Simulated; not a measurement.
**CrAuS2 (R-3m): equation of state**

One table from this session's results is given with a row withheld; the runs are named, their logs left out.

Computed with an electronic-structure code (DFT PBE+U (U_eff = 3.7 eV on Cr 3d), scalar-relativistic, plane waves, PAW, unless a step's input says otherwise).

These runs use a low cutoff (300 eV) and a coarse mesh on purpose, to show what cheap settings give: their numbers aren't properties of the material.

## The starting structure

The structure is trigonal, space group R-3m (No. 166). Conventional cell: a = 3.640 Å, b = 3.640 Å, c = 21.326 Å, α = 90.00°, β = 90.00°, γ = 120.00°. Cr (site symmetry -3m) has 6 S at 2.44 Å as nearest neighbours. S (site symmetry 3m) is surrounded by 1 Au at 2.31 Å and 3 Cr at 2.44 Å. Au (site symmetry -3m) is surrounded by 2 S at 2.31 Å.

Structure file:

```cif
data_structure
_symmetry_space_group_name_H-M 'R-3m:H'
_symmetry_Int_Tables_number 166
_cell_length_a 3.6397
_cell_length_b 3.6397
_cell_length_c 21.3262
_cell_angle_alpha 90.000
_cell_angle_beta 90.000
_cell_angle_gamma 120.000
_cell_volume 244.66
loop_
_atom_site_label
_atom_site_type_symbol
_atom_site_symmetry_multiplicity
_atom_site_Wyckoff_symbol
_atom_site_fract_x
_atom_site_fract_y
_atom_site_fract_z
_atom_site_occupancy
Cr1 Cr 3 b 0.66667 0.33333 0.83333 1
S1 S 6 c 0.00000 0.00000 0.89181 1
Au1 Au 3 a 0.00000 0.00000 0.00000 1
```

An earlier run at PBE+U (U_eff = 3.7 eV on Cr 3d) left this cell at 20.389 Å³/atom and 0.04 GPa (4×4×4 mesh). The large moments point both ways and cancel.

Volume factors to run: 0.980, 1.020, 0.960, 1.040.

The first run:

Input file input.yaml:

```yaml
crystal:
  lattice:
    - [0.0, 2.0872620676, 14.1220656574]
    - [-1.8076219749, -1.0436310338, 14.1220656574]
    - [1.8076219749, -1.0436310338, 14.1220656574]
  atoms:
    - { symbol: Cr, position: [0.25, 0.25, 0.25], spin: 3.32 }
    - { symbol: S, position: [0.4459039007, 0.4459039007, 0.4459039007] }
    - { symbol: S, position: [0.0540960993, 0.0540960993, 0.0540960993] }
    - { symbol: Au, position: [-4.0e-10, -4.0e-10, -4.0e-10] }
    - { symbol: Cr, position: [0.75, 0.75, 0.75], spin: -3.32 }
    - { symbol: S, position: [0.9459039005, 0.9459039005, 0.9459039005] }
    - { symbol: S, position: [0.5540960995, 0.5540960995, 0.5540960995] }
    - { symbol: Au, position: [0.5000000004, 0.5000000004, 0.5000000004] }
basis:
  ecutwfc: 300
  ecutrho_ratio: 4
kpoints:
  mp_grid: { grid: [4, 4, 4] }
hamiltonian:
  xc: pbe
  hubbard:
    sites:
      - { species: Cr, l: d, u_eff: 3.7, starting_ns: start.occupation_matrices }
    ns_hold: { iters: 6 }
scf:
  occupations: { method: gaussian, width: 0.05 }
  lower_state_search: "off"
output:
  forces: true
  stress: true
  eigenvalues: true
  populations: true
magnetization:
  spin_polarized: true
relax:
  f_tol: 0.01
  max_steps: 40
  cell: { stress_tol: 0.1, fix: [volume] }
```

The open shells start from the occupation matrices of the run at the neighbouring geometry (file start.occupation_matrices).

Launch:

```bash
$ dft run input.yaml --threads 2 --pin off --max-ram 5120MiB --backend cpu --events-out ev --progress --plain --runs-dir out
```

Among the steps run: Scaling the volume by 0.980; Scaling the volume by 1.020; At 0.960 of the relaxed volume; Volume × 1.040.

One of the session's tables, all rows but one given; the rest of the session is left out.

It belongs to the step «Energy and pressure against volume». 

```
volume (Å³/atom)  energy (meV/atom)  pressure (GPa)  gap (eV)  moment of atom 1 (μB)
          19.573               8.87            2.92      0.97                   2.95
          19.981                  ?               ?         ?                      ?
          20.389               0.00            0.04      0.92                   3.02
          20.796               2.23           -1.20      0.90                   3.06
          21.204               7.04           -2.16      0.87                   3.09
```

**Question.** Estimate the row for volume (Å³/atom) = 19.981.

Worked estimate for «energy (meV/atom)». A straight line through the neighbours (19.573, 8.87) and (20.389, 0.00) gives 8.87 + (0.00 − 8.87) × (19.981 − 19.573) / (20.389 − 19.573) = 4.43; a parabola fitted to 3 rows on both sides gives 2.21.

**Answer.** energy (meV/atom): 1.65; pressure (GPa): 1.45; gap (eV): 0.95; moment of atom 1 (μB): 2.99. In «energy (meV/atom)» the line misses by +2.78 and the parabola by +0.56.

Caveats from the session: Warnings in the runs' records: cutoff below recommended, anti translation declined.

Run times: 5 of the runs behind this (inputs of 8 atoms) took 63 to 96 s of wall time each (median 71 s), on 2 threads of Arm Neoverse V1. The hosts were shared with other jobs. The program was a development build.
